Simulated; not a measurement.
# 6 CH3OH in a periodic box: molecular dynamics, part 2 of 2

The plan is to see how the packed molecules move, order and perhaps react. The start is relaxed first. Runs: 50 steps of 0.5 fs under a Langevin thermostat at 400 K; 60 steps of 0.5 fs under a Nosé-Hoover thermostat at 400 K. The molecules were packed at random to 0.722 g/cm³.

DFT r2SCAN+D3(BJ), plane waves, PAW, scalar-relativistic, no spin polarisation.

## 8. Run 2

60 steps of 0.5 fs under a Nosé-Hoover thermostat at 400 K, starting from the last frame of an earlier run, with new velocities.

File input.yaml:

```yaml
accuracy: low
crystal:
  lattice:
    - [7.61856, 0.0, 0.0]
    - [0.0, 7.61856, 0.0]
    - [0.0, 0.0, 7.61856]
  atoms:
    - { symbol: C, position: [0.80167613, 0.07290912, -0.03959054] }
    - { symbol: O, position: [0.95136597, -0.01433534, 0.0404218] }
    - { symbol: H, position: [0.71350412, -0.03533464, -0.07896571] }
    - { symbol: H, position: [1.0556717, 0.06821823, 0.0441671] }
    - { symbol: H, position: [0.73941344, 0.16750578, 0.05799371] }
    - { symbol: H, position: [0.84179112, 0.14482991, -0.15463063] }
    - { symbol: C, position: [0.88298644, 0.17617689, 0.45042188] }
    - { symbol: O, position: [0.98379005, 0.27344058, 0.56566597] }
    - { symbol: H, position: [0.78879289, 0.09152278, 0.52035973] }
    - { symbol: H, position: [1.10041961, 0.28217349, 0.52001417] }
    - { symbol: H, position: [0.79784292, 0.26069569, 0.37100724] }
    - { symbol: H, position: [0.97428375, 0.09997987, 0.35585512] }
    - { symbol: C, position: [0.4996206, 0.55789927, 0.8342916] }
    - { symbol: O, position: [0.49203356, 0.39330068, 0.92791811] }
    - { symbol: H, position: [0.37763702, 0.58170167, 0.75532675] }
    - { symbol: H, position: [0.60444631, 0.38644497, 0.97698889] }
    - { symbol: H, position: [0.5211322, 0.67188003, 0.93318509] }
    - { symbol: H, position: [0.60519826, 0.55250613, 0.74903402] }
    - { symbol: C, position: [0.8881186, 0.65057993, 0.33401135] }
    - { symbol: O, position: [0.79314179, 0.71544902, 0.18493052] }
    - { symbol: H, position: [0.80548738, 0.56807131, 0.41872765] }
    - { symbol: H, position: [0.85805293, 0.80449127, 0.11362084] }
    - { symbol: H, position: [1.0100433, 0.57323685, 0.31634038] }
    - { symbol: H, position: [0.93312836, 0.76474678, 0.42170352] }
    - { symbol: C, position: [0.3815994, 0.43493108, 0.37687018] }
    - { symbol: O, position: [0.32335922, 0.2880021, 0.48361065] }
    - { symbol: H, position: [0.28076133, 0.45819758, 0.27746347] }
    - { symbol: H, position: [0.38899678, 0.29279052, 0.59082601] }
    - { symbol: H, position: [0.39483325, 0.5543687, 0.45019571] }
    - { symbol: H, position: [0.50482493, 0.41354446, 0.29533103] }
    - { symbol: C, position: [0.076679, 0.43447087, 0.97791695] }
    - { symbol: O, position: [0.16972364, 0.28640091, 1.02470972] }
    - { symbol: H, position: [-0.05984143, 0.43100389, 1.03441633] }
    - { symbol: H, position: [0.2842761, 0.30487342, 0.97096189] }
    - { symbol: H, position: [0.13378659, 0.55480248, 1.03873344] }
    - { symbol: H, position: [0.0698887, 0.44029437, 0.84047497] }
basis:
  ecutwfc: 500.0
kpoints:
  mp_grid: { grid: [1, 1, 1] }
hamiltonian:
  xc: r2scan
  dispersion: d3bj
scf:
  occupations: { method: fermi_dirac, width: 0.02 }
  lower_state_search: "off"
md:
  timestep: 0.5
  n_steps: 60
  ensemble: nvt_nose_hoover
  temperature: 400.0
  initial_velocities: maxwell_boltzmann
  seed: 546407
  nose_hoover: { tau: 100.0, chain_length: 3 }
```

Command:

```console
$ dft run input.yaml --threads 1 --pin off --max-ram 3072MiB --backend cpu --events-out ev --progress --plain --runs-dir out
```

Standard output (excerpt; [...] marks lines left out):

```text
Warning: md: disabling space-group detection — thermal motion breaks the input geometry's symmetry, so no spatial operation reduces the k-mesh or symmetrises the density; time reversal is kept, so that k and −k are solved as one point where they differ and the mesh holds both, and exact [...]
Warning: the engine holds no damping parameters fitted to this dispersion correction and functional, so the run takes those fitted to r2scan beside the three-body term, which d3bj leaves out (hamiltonian.dispersion, under Limitations)
settings of this run that can trade accuracy for cost: accuracy: low. Do not mix this run's numbers with those of runs without the same settings; the input reference describes each key
[...]
Warning: RAYON_NUM_THREADS=1 ignored (pool sized by the plan → 1); use --threads N
[...]
Symmetry: 1 space group operations
k-points: 1
[...]
SCF iter   1: F=-5304.207262 eV  HF=-5304.920142 eV  |F-HF|=7.13e-1  |Δ(HF+E_count)|=         —  Δρ=6.17e-3  dr2=1.89e-1  dr2_τ=2.03e0  ethr=1.77e-3  ⟨swp⟩=6.0  Hψ=372  notcnv=0  defer=10
[...]
md step     0: t =     0.00 fs  T =   400.0 K  F+E_penalty+E_count = -5304.29224601 eV  E_kin = 1.809640 eV  conserved = -5302.48260603 eV  (9 SCF iters)
[...]
md step     1: t =     0.50 fs  T =   409.9 K  F+E_penalty+E_count = -5304.33778141 eV  E_kin = 1.854405 eV  conserved = -5302.48337632 eV  (7 SCF iters)
[...]
md step     2: t =     1.00 fs  T =   414.4 K  F+E_penalty+E_count = -5304.35846745 eV  E_kin = 1.874866 eV  conserved = -5302.48359846 eV  (7 SCF iters)
[... from here on, the SCF cycles and remarks between the steps are left out ...]
```

## 9. The output, continued: dynamics from the last frame of the run before

Output, continued (excerpt; [...] marks lines left out):

```text
md step     3: t =     1.50 fs  T =   413.0 K  F+E_penalty+E_count = -5304.35154195 eV  E_kin = 1.868243 eV  conserved = -5302.48329046 eV  (7 SCF iters)
[...]
md step    17: t =     8.50 fs  T =   343.3 K  F+E_penalty+E_count = -5304.03456437 eV  E_kin = 1.553085 eV  conserved = -5302.48192360 eV  (4 SCF iters)
[...]
  atom   7  C     -1.05707520    -0.72898696    -1.80555799
  atom   8  O     -1.35535618     0.58345214     0.93596976
[...]
--- MD trajectory: 60 steps, t = 0.0 → 30.0 fs ---
  final state: T = 332.2 K   F+E_penalty+E_count = -5303.97157290 eV   E_kin = 1.502960 eV
  conserved energy: peak-to-peak 7.443e-3 eV (2.068e-4 eV/atom) over 30.0 fs
settings of this run that can trade accuracy for cost: accuracy: low. Do not mix this run's numbers with those of runs without the same settings; the input reference describes each key
```

Run time: 12 min. Hardware: 1 thread of Arm Neoverse V2, shared host; peak memory 0.84 GiB.

## 10. The trajectory

The trajectory, every 3 steps (energies from step 0); msd is the mean square displacement from the start, the centre of mass held:

```tsv
time (fs)	T (K)	potential energy change (meV/atom)	conserved energy change (meV/atom)	msd H (Å²)	msd O (Å²)	msd C (Å²)
0.0	400	0.0	0.00	0.000	0.000	0.000
1.5	413	-1.6	-0.02	0.003	0.000	0.000
3.0	386	1.8	0.01	0.010	0.000	0.000
4.5	348	6.6	0.04	0.019	0.001	0.001
6.0	335	8.3	0.06	0.027	0.002	0.002
7.5	350	6.3	-0.01	0.033	0.002	0.002
9.0	337	8.1	0.06	0.039	0.003	0.003
10.5	355	5.7	0.08	0.045	0.004	0.004
12.0	409	-1.1	-0.09	0.053	0.005	0.005
13.5	364	4.6	0.02	0.061	0.006	0.005
15.0	311	11.3	0.08	0.069	0.008	0.006
16.5	319	10.3	0.03	0.072	0.009	0.008
18.0	338	7.9	-0.01	0.074	0.010	0.009
19.5	329	9.0	0.03	0.075	0.012	0.011
21.0	333	8.7	0.08	0.079	0.013	0.012
22.5	378	2.9	-0.03	0.086	0.014	0.013
24.0	373	3.6	-0.05	0.096	0.016	0.014
25.5	301	12.8	0.06	0.108	0.018	0.016
27.0	269	16.9	0.10	0.117	0.019	0.018
28.5	312	11.4	-0.01	0.125	0.021	0.020
30.0	332	8.9	0.00	0.132	0.023	0.022
```

time (fs), T (K) and a bar:
```
      0.0        400 ###########################
      1.5        413 ##############################
      2.5        397 ##########################
      4.0        360 ##################
      5.0        338 #############
      6.5        340 ##############
      8.0        349 ################
      9.0        337 #############
     10.5        355 #################
     11.5        397 ###########################
     13.0        389 #########################
     14.5        321 ##########
     15.5        309 #######
     17.0        327 ###########
     18.5        338 #############
     19.5        329 ###########
     21.0        333 ############
     22.0        363 ###################
     23.5        385 ########################
     25.0        326 ###########
     26.0        281 #
     27.5        278 
     28.5        312 #######
     30.0        332 ############
```

Pair distribution over the second half of the run:

```tsv
r (Å)	g H–H	g C–H	g O–H
0.68	0.00	0.00	0.00
0.84	0.00	0.00	1.83
1.00	0.00	9.84	7.89
1.16	0.00	13.12	0.00
1.32	0.00	0.05	0.00
1.48	0.03	0.00	0.00
1.64	1.22	0.00	0.25
1.80	2.92	0.24	0.77
1.96	0.67	1.83	2.26
2.12	0.82	0.30	4.27
2.28	1.17	0.00	0.65
2.44	1.21	0.15	0.33
2.60	1.52	0.38	0.55
2.76	1.64	1.00	0.69
2.92	0.95	1.04	0.84
3.08	0.41	0.99	0.70
3.24	0.57	0.62	1.20
3.40	0.74	1.18	1.47
3.56	0.74	1.13	1.05
3.72	1.16	1.04	0.89
```

First peaks of g(r) (not always the tallest), and, where a minimum follows, the mean number of second-named atoms round a first-named one up to the next minimum:

```tsv
pair	peak (Å)	height	minimum (Å)	neighbours
H–H	1.80	2.9	2.04	1.7
C–H	1.08	19.8	1.40	3.0
O–H	1.00	7.9	1.16	1.0
```

## 11. Frames from the trajectory

Extended XYZ, with forces in eV/Å:

```xyz
36
Lattice="7.619 0.000 0.000 0.000 7.619 0.000 0.000 0.000 7.619" Properties=species:S:1:pos:R:3:forces:R:3 pbc="T T T" time_fs=10.0 T=340 dE=0.2783
C     6.168    0.561   -0.319   -2.910    0.291    0.281
O     7.192   -0.098    0.289    2.324    0.092    1.243
H     5.436   -0.120   -0.797    0.676   -0.083    0.174
H     7.883    0.600    0.517   -0.727   -0.968   -0.478
H     5.518    1.123    0.410    0.531   -0.170   -0.269
H     6.529    1.222   -1.052    0.344    0.959   -1.116
C     6.691    1.349    3.449    0.171   -1.614   -0.420
O     7.482    2.131    4.333   -1.332   -0.068   -0.046
H     6.073    0.676    4.096    0.147    0.566   -0.604
H     8.391    2.155    4.051    0.891   -0.102   -0.601
H     6.014    1.947    2.783    0.637   -0.263    0.599
H     7.285    0.609    2.772   -0.669    1.477    1.110
C     3.800    4.273    6.329   -1.890    0.828    2.472
O     3.760    3.003    7.020   -1.579    0.580   -1.344
H     2.774    4.385    5.907    0.809    0.267    0.388
H     4.559    2.885    7.469    1.935   -0.231    1.056
H     4.074    5.128    7.045   -0.672   -1.169   -0.876
H     4.495    4.285    5.568    1.584   -0.234   -1.735
C     6.772    5.044    2.547    2.103   -1.887    0.993
O     6.060    5.384    1.439   -0.228    2.295   -1.405
H     6.088    4.455    3.187    0.755    0.324    0.267
H     6.577    6.198    1.176   -1.067   -0.647   -0.890
H     7.626    4.328    2.155   -1.076    1.087    1.488
H     7.244    5.946    3.078   -0.685   -1.358   -0.433
C     2.888    3.249    2.886    1.364    0.129   -0.960
O     2.532    2.174    3.663   -1.400   -1.792    1.110
H     2.057    3.373    2.180    0.791    0.266   -0.178
H     2.811    2.256    4.566    0.506    0.119    0.654
H     3.074    4.139    3.463   -0.211    0.593    0.172
H     3.881    2.953    2.462   -0.797    0.744   -0.621
C     0.581    3.312    7.388   -0.210    0.459    1.779
O     1.296    2.176    7.864   -0.994   -0.418    0.228
H    -0.492    3.114    7.570    0.597    0.354    0.337
H     2.238    2.259    7.696    0.385    0.419   -0.315
H     0.916    4.262    7.911   -0.512   -0.971   -0.546
H     0.639    3.435    6.346    0.410    0.126   -1.513
36
Lattice="7.619 0.000 0.000 0.000 7.619 0.000 0.000 0.000 7.619" Properties=species:S:1:pos:R:3:forces:R:3 pbc="T T T" time_fs=20.0 T=325 dE=0.3455
C     6.138    0.625   -0.383    0.053   -2.916    1.011
O     7.195   -0.110    0.306    0.426    1.514   -0.317
H     5.635   -0.162   -0.981   -0.148    0.694    0.344
H     7.853    0.590    0.563   -0.401   -0.814   -0.302
H     5.506    1.027    0.392   -0.668    0.282    0.039
H     6.522    1.349   -1.020    0.733    1.282   -1.176
C     6.650    1.330    3.496    0.484    0.221   -0.478
O     7.458    2.179    4.345   -1.674   -0.678    0.094
H     5.965    0.696    4.127    0.580    0.675   -0.738
H     8.329    2.091    3.994    1.460    0.086   -0.218
H     6.088    2.028    2.812    0.152   -1.021    0.530
H     7.331    0.665    2.859   -1.096    0.754    0.875
C     3.793    4.278    6.311   -1.419    1.462    2.412
O     3.783    3.021    6.957   -1.195   -0.508   -0.418
H     2.748    4.506    6.073    0.195   -0.208   -0.272
H     4.548    2.877    7.484    1.148    0.166    0.478
H     4.057    5.114    7.027    0.247   -0.895   -0.812
H     4.369    4.264    5.442    1.177    0.138   -1.365
C     6.819    5.050    2.593    1.867    0.238   -0.004
O     6.040    5.371    1.418   -0.112   -0.741    0.815
H     6.231    4.639    3.440   -0.209   -0.011   -0.951
H     6.313    6.199    0.951    0.712   -0.624    1.041
H     7.701    4.251    2.399   -1.961    1.744    0.181
H     7.290    5.974    3.065   -0.311   -0.955   -0.877
C     2.933    3.229    2.876   -0.702   -0.350   -0.952
O     2.554    2.086    3.715    0.216    1.048   -1.381
H     2.217    3.420    2.053   -0.380   -0.514    0.946
H     2.882    2.291    4.588    0.219   -0.093    0.419
H     2.965    4.141    3.448    0.335    0.273    0.291
H     3.828    3.086    2.259    0.493   -0.280    0.868
C     0.578    3.309    7.310   -0.148    0.367    3.517
O     1.283    2.152    7.929   -1.804    1.364   -0.725
H    -0.486    3.100    7.455    0.318    0.161   -0.385
H     2.195    2.402    7.859    1.196   -0.099   -0.241
H     0.755    4.295    7.892   -0.013   -1.537   -0.666
H     0.849    3.483    6.315    0.230   -0.224   -1.583
36
Lattice="7.619 0.000 0.000 0.000 7.619 0.000 0.000 0.000 7.619" Properties=species:S:1:pos:R:3:forces:R:3 pbc="T T T" time_fs=30.0 T=332 dE=0.3207
C     6.138    0.635   -0.421    0.234   -2.572   -0.007
O     7.189   -0.084    0.300   -0.990    0.095   -0.350
H     5.630   -0.060   -1.129    0.657    0.140    0.497
H     7.956    0.480    0.500   -0.447    0.481   -0.375
H     5.343    0.995    0.184   -0.461    0.295    1.213
H     6.515    1.414   -0.994    0.937    1.286   -1.042
C     6.641    1.360    3.558   -1.057   -0.729   -1.806
O     7.419    2.197    4.341   -1.355    0.584    0.936
H     5.864    0.805    4.126    0.735    0.126    0.201
H     8.336    2.136    4.120    1.264   -0.292   -0.543
H     5.990    1.897    2.790    0.999   -0.101    0.652
H     7.258    0.636    2.970   -0.509    0.412    0.507
C     3.762    4.319    6.307    1.194   -0.045   -0.425
O     3.801    3.011    6.907    0.681    0.455    0.300
H     2.750    4.561    6.041   -0.394    0.377    0.351
H     4.658    3.066    7.368   -0.544   -0.639   -0.008
H     4.321    5.021    6.937   -0.860    0.196    0.170
H     4.349    4.322    5.386   -0.024   -0.230   -0.306
C     6.859    5.093    2.625    0.114   -1.500   -1.121
O     6.010    5.318    1.439    1.943    0.581    0.628
H     6.129    4.764    3.370    0.682    0.223    0.426
H     6.524    6.083    1.069   -0.908   -0.476   -0.521
H     7.658    4.223    2.479   -1.634    1.661    0.148
H     7.399    6.033    2.847   -0.369   -0.583    0.314
C     2.964    3.202    2.859   -1.440   -0.817    2.071
O     2.587    2.045    3.735    0.495    0.974   -0.127
H     2.065    3.209    2.229    1.112    0.406   -0.571
H     3.028    2.171    4.586    0.067   -0.135   -0.080
H     3.032    4.110    3.464   -0.419    0.070   -0.026
H     3.965    3.069    2.504    0.219   -0.396   -1.069
C     0.601    3.265    7.296    0.174    1.558    1.535
O     1.233    2.198    7.960   -1.505   -1.046    0.561
H    -0.465    3.144    7.171   -0.229   -0.261    0.742
H     2.159    2.330    7.837    1.313    0.103   -0.279
H     0.797    4.213    7.926   -0.368   -0.948   -1.496
H     0.927    3.263    6.291    0.692    0.746   -1.100
```

On run 2: Against a set 400 K the second half averages 327 K with a spread of 30 K (in equilibrium 36 atoms would scatter by about 55 K, over a far longer run); 9 meV/atom has gone into potential energy, and a thermostat that acts over some 100 fs has not made it up in 30 fs. The conserved energy strays from its start by at most 0.11 meV/atom, 0.3 % of the mean kinetic energy, so a step of 0.5 fs is short enough over this time. Over the second half H atoms stand 0.3 Å (root mean square) from where they began, and the farthest move is 0.7 Å.

## 12. Outcome

What follows sums up all 2 parts.

| quantity | value |
| --- | --- |
| relaxation of the start | 12 moves, 1.730 eV lower |
| run 1: length | 50 steps of 0.5 fs |
| run 1: temperature, first and last step | 389 and 239 K |
| run 1: temperature, second half | mean 291 K, from 238 to 340 K |
| run 1: potential energy, second half | +23 meV/atom from this run's first step |
| run 1: mean square displacement, second half | H 0.057, O 0.012, C 0.009 Å² |
| run 2: length | 60 steps of 0.5 fs |
| run 2: temperature, first and last step | 400 and 332 K |
| run 2: temperature, second half | mean 327 K, from 269 to 387 K |
| run 2: potential energy, second half | +9 meV/atom from this run's first step |
| run 2: largest change of the conserved energy | 0.11 meV/atom |
| run 2: mean square displacement, second half | H 0.093, O 0.015, C 0.013 Å² |

In words: Mean temperatures of the second halves: 291 K, 327 K. In the last run: over the second half H atoms stand 0.3 Å (root mean square) from where they began, and the farthest move is 0.7 Å. A run of 30 fs with 36 atoms shows the motion but fixes no equilibrium value. The nuclei move classically, without zero-point motion, which matters most for hydrogen. Accuracy level and mesh were kept low to afford the steps.
